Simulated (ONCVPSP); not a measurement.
# Fm, ONCV: a sweep of the qcut of the f channel, part 2 of 4

One potential is built and tested. Then the qcut of the f channel is changed, to learn what it costs or gains.

ONCVPSP 4.0.1; first potential PBEsol, fully relativistic. Earlier steps stand in the parts before.

### 6 Variant: qcut of the f channel (1/bohr) = 7.6

File Fm.dat:

```
# ATOM AND REFERENCE CONFIGURATION
# atsym  z   nc   nv     iexc    psfile
  Fm 100.00   13    5  -116133      upf
#
#   n    l    f
    1    0    2.00
    2    0    2.00
    2    1    6.00
    3    0    2.00
    3    1    6.00
    3    2   10.00
    4    0    2.00
    4    1    6.00
    4    2   10.00
    4    3   14.00
    5    0    2.00
    5    1    6.00
    5    2   10.00
    5    3   12.00
    6    0    2.00
    6    1    6.00
    6    2    1.00
    7    0    1.00
#
# PSEUDOPOTENTIAL AND OPTIMIZATION
# lmax
    3
#
#   l,   rc,      ep,       ncon, nbas, qcut
    0    2.40    0.00    4    8    4.80
    1    1.70    0.00    4    9    4.50
    2    4.00    0.00    5    9    4.50
    3    1.50    0.00    4    9    7.60
#
# LOCAL POTENTIAL
# lloc, lpopt,  rc(5),   dvloc0
    4    5    0.95    1.00
#
# VANDERBILT-KLEINMAN-BYLANDER PROJECTORs
# l, nproj, debl
    0    2    1.90
    1    2    3.40
    2    1    3.10
    3    2    1.20
#
# MODEL CORE CHARGE
# icmod, fcfact, rcfact
    2    0.60    0.80
#
# LOG DERIVATIVE ANALYSIS
# epsh1, epsh2, depsh
   -4.00    5.00    0.02
#
# OUTPUT GRID
# rlmax, drl
    6.00    0.01
#
# TEST CONFIGURATIONS
# ncnf
    4
# nvcnf
#   n    l    f
    5
    5    3   12.00
    6    0    2.00
    6    1    6.00
    6    2    0.00
    7    0    2.00
#
    5
    5    3   12.00
    6    0    2.00
    6    1    6.00
    6    2    0.00
    7    0    1.00
#
    5
    5    3   12.00
    6    0    2.00
    6    1    6.00
    6    2    0.00
    7    0    0.00
#
    5
    5    3   12.00
    6    0    2.00
    6    1    6.00
    6    2    1.00
    7    0    0.00
#
```

Run with:

```console
$ oncvpspr.x < Fm.dat > Fm.out
```

Output in Fm.out (without the consistency checks and plot data):

```text
ONCVPSP  (Optimized Norm-Conservinng Vanderbilt PSeudopotential)
relativistic version 4.0.1

[... all-electron levels as in step 2 ...]

Begin loop to  construct optimized pseudo wave functions
and semi-local pseudopoentials for all angular momenta

Calculating optimized projector #   1

 for l=   0

    Fraction of norm inside rc  0.988805
    Optimizing pswf for qcut=   4.79 a_B^-1,  ecut=  11.49 Ha
    Residual kinetic energy error=  4.35D-06 Ha

    Energy error per electron        Cutoff
         Ha          eV             Ha
         0.01000     0.27211        3.39
         0.00100     0.02721        4.75
         0.00010     0.00272        8.71
         0.00001     0.00027       11.12

Calculating optimized projector #   2

 for l=   0

    Fraction of norm inside rc  0.120510
    Optimizing pswf for qcut=   4.79 a_B^-1,  ecut=  11.49 Ha
    Residual kinetic energy error=  2.01D-05 Ha

    Energy error per electron        Cutoff
         Ha          eV             Ha
         0.01000     0.27211        2.68
         0.00100     0.02721        6.60
         0.00010     0.00272        9.82
         0.00001     0.00027       15.74

   Wellstate for l =  1  n =  8 kap= -2
     eigenvalue =   2.5972
     asymptotic potential =   3.0972
     half-point radius =  3.3182

Calculating optimized projector #   1

 for l=   1

    Fraction of norm inside rc  0.557793
    Optimizing pswf for qcut=   4.51 a_B^-1,  ecut=  10.17 Ha
    Residual kinetic energy error=  5.92D-03 Ha

    Energy error per electron        Cutoff
         Ha          eV             Ha
         0.01000     0.27211        8.54
         0.00100     0.02721       52.11
         0.00010     0.00272       91.98
         0.00001     0.00027      116.85

Calculating optimized projector #   2

 for l=   1

    Fraction of norm inside rc  0.083432
    Optimizing pswf for qcut=   4.51 a_B^-1,  ecut=  10.17 Ha
    Residual kinetic energy error=  1.36D-02 Ha

    Energy error per electron        Cutoff
         Ha          eV             Ha
         0.01000     0.27211       10.75
         0.00100     0.02721       25.33
         0.00010     0.00272       67.91
         0.00001     0.00027      104.49

   Wellstate for l =  1  n =  8 kap=  1
     eigenvalue =   2.0597

Calculating optimized projector #   1

 for l=   1

    Fraction of norm inside rc  0.768391
    Optimizing pswf for qcut=   4.51 a_B^-1,  ecut=  10.17 Ha
    Residual kinetic energy error=  2.68D-03 Ha

    Energy error per electron        Cutoff
         Ha          eV             Ha
         0.01000     0.27211        6.38
         0.00100     0.02721       36.41
         0.00010     0.00272       91.24
         0.00001     0.00027      115.87

Calculating optimized projector #   2

 for l=   1

    Fraction of norm inside rc  0.096456
    Optimizing pswf for qcut=   4.51 a_B^-1,  ecut=  10.17 Ha
    Residual kinetic energy error=  7.09D-03 Ha

    Energy error per electron        Cutoff
         Ha          eV             Ha
         0.01000     0.27211        7.77
         0.00100     0.02721       27.75
         0.00010     0.00272      101.42
         0.00001     0.00027      119.47

Calculating optimized projector #   1

 for l=   2

    Fraction of norm inside rc  0.509122
    Optimizing pswf for qcut=   4.50 a_B^-1,  ecut=  10.13 Ha
    Residual kinetic energy error=  3.50D-08 Ha

    Energy error per electron        Cutoff
         Ha          eV             Ha
         0.01000     0.27211        3.36
         0.00100     0.02721        4.96
         0.00010     0.00272        6.33
         0.00001     0.00027        7.42

Calculating optimized projector #   1

 for l=   2

    Fraction of norm inside rc  0.631043
    Optimizing pswf for qcut=   4.50 a_B^-1,  ecut=  10.13 Ha
    Residual kinetic energy error=  9.75D-09 Ha

    Energy error per electron        Cutoff
         Ha          eV             Ha
         0.01000     0.27211        3.84
         0.00100     0.02721        5.42
         0.00010     0.00272        6.71
         0.00001     0.00027        7.85

   Wellstate for l =  3  n =  6 kap= -4
     eigenvalue =   1.0506
     asymptotic potential =   1.5506
     half-point radius =  3.5790

Calculating optimized projector #   1

 for l=   3

    Fraction of norm inside rc  0.795867
    Optimizing pswf for qcut=   7.59 a_B^-1,  ecut=  28.79 Ha
    Residual kinetic energy error=  4.09D-02 Ha

    Energy error per electron        Cutoff
         Ha          eV             Ha
         0.01000     0.27211       68.34
         0.00100     0.02721      149.70
         0.00010     0.00272      189.48
         0.00001     0.00027      281.68

Calculating optimized projector #   2

 for l=   3

    Fraction of norm inside rc  0.081513
    Optimizing pswf for qcut=   7.59 a_B^-1,  ecut=  28.79 Ha
    Residual kinetic energy error=  1.35D-02 Ha

    Energy error per electron        Cutoff
         Ha          eV             Ha
         0.01000     0.27211       29.68
         0.00100     0.02721       50.69
         0.00010     0.00272      110.43
         0.00001     0.00027      190.28

   Wellstate for l =  3  n =  6 kap=  3
     eigenvalue =   0.9787

Calculating optimized projector #   1

 for l=   3

    Fraction of norm inside rc  0.822641
    Optimizing pswf for qcut=   7.59 a_B^-1,  ecut=  28.79 Ha
    Residual kinetic energy error=  4.62D-02 Ha

    Energy error per electron        Cutoff
         Ha          eV             Ha
         0.01000     0.27211       72.88
         0.00100     0.02721      150.89
         0.00010     0.00272      191.89
         0.00001     0.00027      284.86

Calculating optimized projector #   2

 for l=   3

    Fraction of norm inside rc  0.075210
    Optimizing pswf for qcut=   7.59 a_B^-1,  ecut=  28.79 Ha
    Residual kinetic energy error=  1.44D-02 Ha

    Energy error per electron        Cutoff
         Ha          eV             Ha
         0.01000     0.27211       29.88
         0.00100     0.02721       51.31
         0.00010     0.00272      110.04
         0.00001     0.00027      185.64

Construct Vanderbilt / Kleinmman-Bylander projectors

B matrix Hermiticity error, ll=  0  kap= -1
   1   2    2.3341D-04

  Orthonormal projector coefficients  2.0484E+01  1.4605E+00

B matrix Hermiticity error, ll=  1  kap= -2
   1   2   -4.7022D-04

  Orthonormal projector coefficients  1.7079E+01  2.5489E+00

B matrix Hermiticity error, ll=  1  kap=  1
   1   2   -6.6046D-04

  Orthonormal projector coefficients  1.7693E+01  2.7140E+00

B matrix Hermiticity error, ll=  3  kap= -4
   1   2    2.5192D-04

  Orthonormal projector coefficients -1.5014E+01 -1.1220E+01

B matrix Hermiticity error, ll=  3  kap=  3
   1   2    2.6588D-04

  Orthonormal projector coefficients -1.4420E+01 -1.0832E+01

 Orthonormal scalar projector coefficients, l =  1
  1.7146E+01  2.6335E+00  9.9313E-02  8.5734E-03

 Orthonormal spin-orbit projector coefficients, l =  1
 -2.4793E+00  1.7468E+00  3.2292E-01 -1.0997E-01

 Orthonormal scalar projector coefficients, l =  2
  5.5184E+00  2.9248E-03

 Orthonormal spin-orbit projector coefficients, l =  2
 -2.5651E-01  4.1948E-02

 Orthonormal scalar projector coefficients, l =  3
 -1.4748E+01 -1.1056E+01 -6.3500E-03 -3.2523E-03

 Orthonormal spin-orbit projector coefficients, l =  3
 -3.0663E-01 -1.6315E-01  1.3315E-01  5.6168E-02

Model core correction analysis
  based on d2Exc/dn_idn_j

d2excae - all-electron derivatives

   -1.253467D-02   -1.133148D-02   -8.235551D-03   -1.783757D-03
   -1.474381D-03
   -1.133143D-02   -1.616075D-02   -1.242081D-02   -1.811553D-03
   -9.122307D-04
   -8.235515D-03   -1.242081D-02   -1.335398D-02   -4.169055D-03
   -2.716394D-03
   -1.783686D-03   -1.811546D-03   -4.168964D-03   -1.438758D-02
   -1.674925D-02
   -1.474148D-03   -9.121771D-04   -2.715921D-03   -1.674699D-02
   -2.315098D-02

d2excps - pseudofunction derivatives with no core correction

   -2.484804D-02   -2.103099D-02   -1.462933D-02   -2.579592D-03
   -2.179927D-03
   -2.103059D-02   -3.256295D-02   -1.594035D-02   -2.281931D-03
   -2.226481D-03
   -1.462928D-02   -1.594071D-02   -1.854800D-02   -5.809951D-03
   -3.638864D-03
   -2.579410D-03   -2.281888D-03   -5.809722D-03   -1.847415D-02
   -2.135785D-02
   -2.179363D-03   -2.227123D-03   -3.637574D-03   -2.135310D-02
   -2.931688D-02

rms 2nd derivative error    5.840344E-03

amplitude prefactor, scale prefactor
   11.1595    1.1865

d2excps - pseudofunction derivatives with core correction

   -1.819751D-02   -1.514032D-02   -1.257906D-02   -2.511785D-03
   -1.807689D-03
   -1.514034D-02   -1.521952D-02   -1.336778D-02   -2.227454D-03
   -9.365694D-04
   -1.257895D-02   -1.336765D-02   -1.789548D-02   -5.798188D-03
   -3.462747D-03
   -2.511601D-03   -2.227405D-03   -5.797957D-03   -1.847484D-02
   -2.135370D-02
   -1.807114D-03   -9.363542D-04   -3.461458D-03   -2.134895D-02
   -2.921949D-02

rms 2nd derivative error    3.007190E-03

Pseudoatom total energy -160.288965

Diagnostic tests using Vanderbilt-Kleinman-Bylander pseudopotentials
  relativistic with J = L +/- 1/2 projectors

   l  kap   rcore       rmatch      e in        delta e    norm test   slope test

   0  -1   2.4030004   2.4759607  -2.1986332   0.0000012   1.0002177   1.0002004
   0  -1   2.4030004   2.4759607  -0.1566976   0.0000005   1.0000199   1.0000156

   1  -2   1.7087123   1.7605925  -0.8028285  -0.0000090   1.0001341   1.0001667
   1   1   1.7087123   1.7605925  -1.3403429  -0.0000092   0.9999950   0.9999936
   1  -2   1.7087123   1.7605925   2.5971715   0.0000305   1.0004677   1.0004677
   1   1   1.7087123   1.7605925   2.4272031   0.0000823   1.0003449   1.0003449

   2  -3   4.0195754   4.1416184  -0.0219403  -0.0000001   1.0000000   1.0000038
   2   2   4.0195754   4.1416184  -0.0353697   0.0000001   1.0000008   0.9999962

   3  -4   1.5069934   1.5527490  -0.1494276  -0.0000161   1.0002499   1.0002717
   3   3   1.5069934   1.5527490  -0.2212809   0.0000015   1.0002855   1.0002378
   3  -4   1.5069934   1.5527490   1.0505724   0.0000018   1.0006013   1.0006013
   3   3   1.5069934   1.5527490   1.0387234   0.0000079   1.0005907   1.0005907

Diagnostic tests using Vanderbilt-Kleinman-Bylander pseudopotentials
  relativistic with scalar and spin-orbit non-local projectors

   l  kap   rcore       rmatch      e in        delta e    norm test   slope test

   0  -1   2.4030004   2.4759607  -2.1986332   0.0000012   1.0002177   1.0002004
   0  -1   2.4030004   2.4759607  -0.1566976   0.0000005   1.0000199   1.0000156

   1  -2   1.7087123   1.7605925  -0.8028285  -0.0010911   1.0000494   0.9976304
   1   1   1.7087123   1.7605925  -1.3403429  -0.0012578   1.0000323   0.9990766
   1  -2   1.7087123   1.7605925   2.5971715  -0.0004320   1.0002328   1.0002328
   1   1   1.7087123   1.7605925   2.4272031   0.0000804   1.0003595   1.0003595

   2  -3   4.0195754   4.1416184  -0.0219403  -0.0002596   0.9996826   0.9880016
   2   2   4.0195754   4.1416184  -0.0353697  -0.0003868   1.0008176   0.9921659

   3  -4   1.5069934   1.5527490  -0.1494276   0.0011826   0.9997242   1.0010368
   3   3   1.5069934   1.5527490  -0.2212809   0.0012841   0.9996852   1.0008184
   3  -4   1.5069934   1.5527490   1.0505724   0.0026839   1.0001771   1.0001771
   3   3   1.5069934   1.5527490   1.0387234   0.0027905   1.0002351   1.0002351

Ghost test for J = L + 1/2

 Testing for bound ghosts
   n   l    E NL Schr. Eq   E Basis Diag.   E Cutoff

       0                      -11.208657     46.06  WARNING - GHOST(-)
   1   0       -2.198632       -2.198615     46.06
   2   0       -0.156697       -0.143960     46.06

       1                       -3.252274    135.51  WARNING - GHOST(-)
   2   1       -0.802838       -0.802152    135.51

       2                       -1.764604     21.30  WARNING - GHOST(-)
   3   2       -0.021940       -0.019947     21.30

   4   3       -0.149444       -0.147479    217.57

 Testing for highly-localized positive-energy ghosts
       l    <radius>/rc     E Basis Diag.   E Cutoff

Ghost test for J = L - 1/2

 Testing for bound ghosts
   n   l    E NL Schr. Eq   E Basis Diag.   E Cutoff

       0                      -11.208657     46.06  WARNING - GHOST(-)
   1   0       -2.198632       -2.198615     46.06
   2   0       -0.156697       -0.143960     46.06

   2   1       -1.340352       -1.340304    135.51

       2                       -1.274942     21.30  WARNING - GHOST(-)
   3   2       -0.035370       -0.034449     21.30

   4   3       -0.221279       -0.220017    217.57

 Testing for highly-localized positive-energy ghosts
       l    <radius>/rc     E Basis Diag.   E Cutoff

       1        0.249304       -0.462732    135.51  WARNING - GHOST(+)

Test configuration 0

   n   l kap    f        eae           eps        diff
   1   0  -1  2.0000-5237.62313831
   2   0  -1  2.0000-1010.51000666
   2   1  -2  4.0000 -761.25193780
   2   1   1  2.0000 -976.36028563
   3   0  -1  2.0000 -261.57257519
   3   1  -2  4.0000 -195.51631405
   3   1   1  2.0000 -246.16550197
   3   2  -3  6.0000 -162.46304826
   3   2   2  4.0000 -172.17675522
   4   0  -1  2.0000  -69.69099316
   4   1  -2  4.0000  -48.85457887
   4   1   1  2.0000  -62.60797510
   4   2  -3  6.0000  -35.48921857
   4   2   2  4.0000  -37.92567554
   4   3  -4  8.0000  -20.40536600
   4   3   3  6.0000  -21.08213395
   5   0  -1  2.0000  -15.98376757
   5   1  -2  4.0000   -9.50253976
   5   1   1  2.0000  -13.07213419
   5   2  -3  6.0000   -4.78103897
   5   2   2  4.0000   -5.30747476
   5   3  -4  6.8571   -0.14942760   -0.14944369   -1.61E-05
   5   3   3  5.1429   -0.22128093   -0.22127942    1.50E-06
   6   0  -1  2.0000   -2.19863318   -2.19863193    1.25E-06
   6   1  -2  4.0000   -0.80282850   -0.80283753   -9.03E-06
   6   1   1  2.0000   -1.34034286   -1.34035211   -9.25E-06
   6   2  -3  0.6000   -0.02194029   -0.02194034   -5.28E-08
   6   2   2  0.4000   -0.03536967   -0.03536952    1.49E-07
   7   0  -1  1.0000   -0.15669755   -0.15669701    5.44E-07

    Total energies and differences
      AE_ref= -3.49148649E+04  AE_tst= -3.49148649E+04  dif=  0.00E+00
      PS_ref= -1.60288965E+02  PS_tst= -1.60288965E+02  dif= -3.75E-12
      PSP excitation error=  3.75E-12

Test configuration 1

   n   l kap    f        eae           eps        diff
   1   0  -1  2.0000-5237.61733305
   2   0  -1  2.0000-1010.50585028
   2   1  -2  4.0000 -761.24785264
   2   1   1  2.0000 -976.35596213
   3   0  -1  2.0000 -261.56833137
   3   1  -2  4.0000 -195.51207019
   3   1   1  2.0000 -246.16126058
   3   2  -3  6.0000 -162.45890411
   3   2   2  4.0000 -172.17262565
   4   0  -1  2.0000  -69.68678492
   4   1  -2  4.0000  -48.85041573
   4   1   1  2.0000  -62.60376679
   4   2  -3  6.0000  -35.48508691
   4   2   2  4.0000  -37.92153186
   4   3  -4  8.0000  -20.40119817
   4   3   3  6.0000  -21.07796144
   5   0  -1  2.0000  -15.97992798
   5   1  -2  4.0000   -9.49895639
   5   1   1  2.0000  -13.06833693
   5   2  -3  6.0000   -4.77788201
   5   2   2  4.0000   -5.30419470
   5   3  -4  6.8571   -0.14681017   -0.14616991    6.40E-04
   5   3   3  5.1429   -0.21869419   -0.21799057    7.04E-04
   6   0  -1  2.0000   -2.19710601   -2.19451848    2.59E-03
   6   1  -2  4.0000   -0.79952713   -0.79945095    7.62E-05
   6   1   1  2.0000   -1.33833713   -1.33762712    7.10E-04
   6   2  -3  0.0000   -0.01489663   -0.01489663    0.00E+00
   6   2   2  0.0000   -0.02893575   -0.02893575    0.00E+00
   7   0  -1  2.0000   -0.15054485   -0.15047550    6.94E-05

    Total energies and differences
      AE_ref= -3.49148649E+04  AE_tst= -3.49149946E+04  dif= -1.30E-01
      PS_ref= -1.60288965E+02  PS_tst= -1.60418576E+02  dif= -1.30E-01
      PSP excitation error= -7.31E-05

Test configuration 2

psatom_r: WARNING lschvkbb convergence error n,l,kap,iter=   3   2  -3

ea(ii),et,emin,emax -2.626843E-02 -2.889527E-02 -2.889527E-02 -2.889527E-02

psatom_r: WARNING lschvkbb convergence error n,l,kap,iter=   4   3  -4

ea(ii),et,emin,emax -1.587448E-01 -1.428704E-01 -1.428704E-01 -1.428704E-01

psatom_r: WARNING lschvkbb convergence error n,l,kap,iter=   1   0  -1

ea(ii),et,emin,emax -2.207961E+00 -1.987165E+00 -1.987165E+00 -1.987165E+00

psatom_r: WARNING lschvkbb convergence error n,l,kap,iter=   2   1  -2

ea(ii),et,emin,emax -8.121032E-01 -7.308928E-01 -7.308928E-01 -7.308928E-01

psatom_r: WARNING lschvkbb convergence error n,l,kap,iter=   3   2  -3

ea(ii),et,emin,emax -2.626843E-02 -2.364158E-02 -2.364158E-02 -2.364158E-02

psatom_r: WARNING lschvkbb convergence error n,l,kap,iter=   2   0  -1

ea(ii),et,emin,emax -1.640985E-01 -1.476886E-01 -1.476886E-01 -1.476886E-01
run_config_r: WARNING for fully non-local PS atom,
 WARNING no output for configuration 3

Test configuration 3

psatom_r: WARNING lschvkbb convergence error n,l,kap,iter=   3   2  -3

ea(ii),et,emin,emax -2.194034E-02 -2.413437E-02 -2.413437E-02 -2.413437E-02

psatom_r: WARNING lschvkbb convergence error n,l,kap,iter=   4   3  -4

ea(ii),et,emin,emax -1.554639E-01 -1.399175E-01 -1.399175E-01 -1.399175E-01

psatom_r: WARNING lschvkbb convergence error n,l,kap,iter=   1   0  -1

ea(ii),et,emin,emax -2.204700E+00 -1.984230E+00 -1.984230E+00 -1.984230E+00

psatom_r: WARNING lschvkbb convergence error n,l,kap,iter=   2   1  -2

ea(ii),et,emin,emax -8.086291E-01 -7.277662E-01 -7.277662E-01 -7.277662E-01

psatom_r: WARNING lschvkbb convergence error n,l,kap,iter=   3   2  -3

ea(ii),et,emin,emax -2.194034E-02 -1.974630E-02 -1.974630E-02 -1.974630E-02

psatom_r: WARNING lschvkbb convergence error n,l,kap,iter=   2   0  -1

ea(ii),et,emin,emax -1.609227E-01 -1.448304E-01 -1.448304E-01 -1.448304E-01
run_config_r: WARNING for fully non-local PS atom,
 WARNING no output for configuration 4

Test configuration 4

psatom_r: WARNING lschvkbb convergence error n,l,kap,iter=   3   2  -3

ea(ii),et,emin,emax -2.396334E-02 -2.635968E-02 -2.635968E-02 -2.635968E-02

psatom_r: WARNING lschvkbb convergence error n,l,kap,iter=   4   3  -4

ea(ii),et,emin,emax -1.553503E-01 -1.398153E-01 -1.398153E-01 -1.398153E-01

psatom_r: WARNING lschvkbb convergence error n,l,kap,iter=   1   0  -1

ea(ii),et,emin,emax -2.204583E+00 -1.984124E+00 -1.984124E+00 -1.984124E+00

psatom_r: WARNING lschvkbb convergence error n,l,kap,iter=   2   1  -2

ea(ii),et,emin,emax -8.087309E-01 -7.278578E-01 -7.278578E-01 -7.278578E-01

psatom_r: WARNING lschvkbb convergence error n,l,kap,iter=   3   2  -3

ea(ii),et,emin,emax -2.396334E-02 -2.156701E-02 -2.156701E-02 -2.156701E-02

psatom_r: WARNING lschvkbb convergence error n,l,kap,iter=   2   0  -1

ea(ii),et,emin,emax -1.614085E-01 -1.452677E-01 -1.452677E-01 -1.452677E-01
run_config_r: WARNING for fully non-local PS atom,
 WARNING no output for configuration 5
```

Run time: 7.3 s. Hardware: 1 thread, shared host.

3 tests gave no usable energy difference (5f12 6s2 6p6 6d0 7s1; 5f12 6s2 6p6 6d0 7s0; 5f12 6s2 6p6 6d1 7s0).

Excitation and ionisation energies from 5f12 6s2 6p6 6d1 7s1, with the error of the potential.

```tsv
valence configuration	charge	ΔE all-electron (eV)	error AE − PS (meV)
5f12 6s2 6p6 6d0 7s2	0	-3.529	-2.0
```

With this change the loose cutoff goes from 54 Ha to 151 Ha, the largest error in the tests that it solved is -2.0 meV (5f12 6s2 6p6 6d0 7s2) and a bound ghost remains (s, p3/2, d5/2, d3/2).

(Continued in part 3 of 4.)
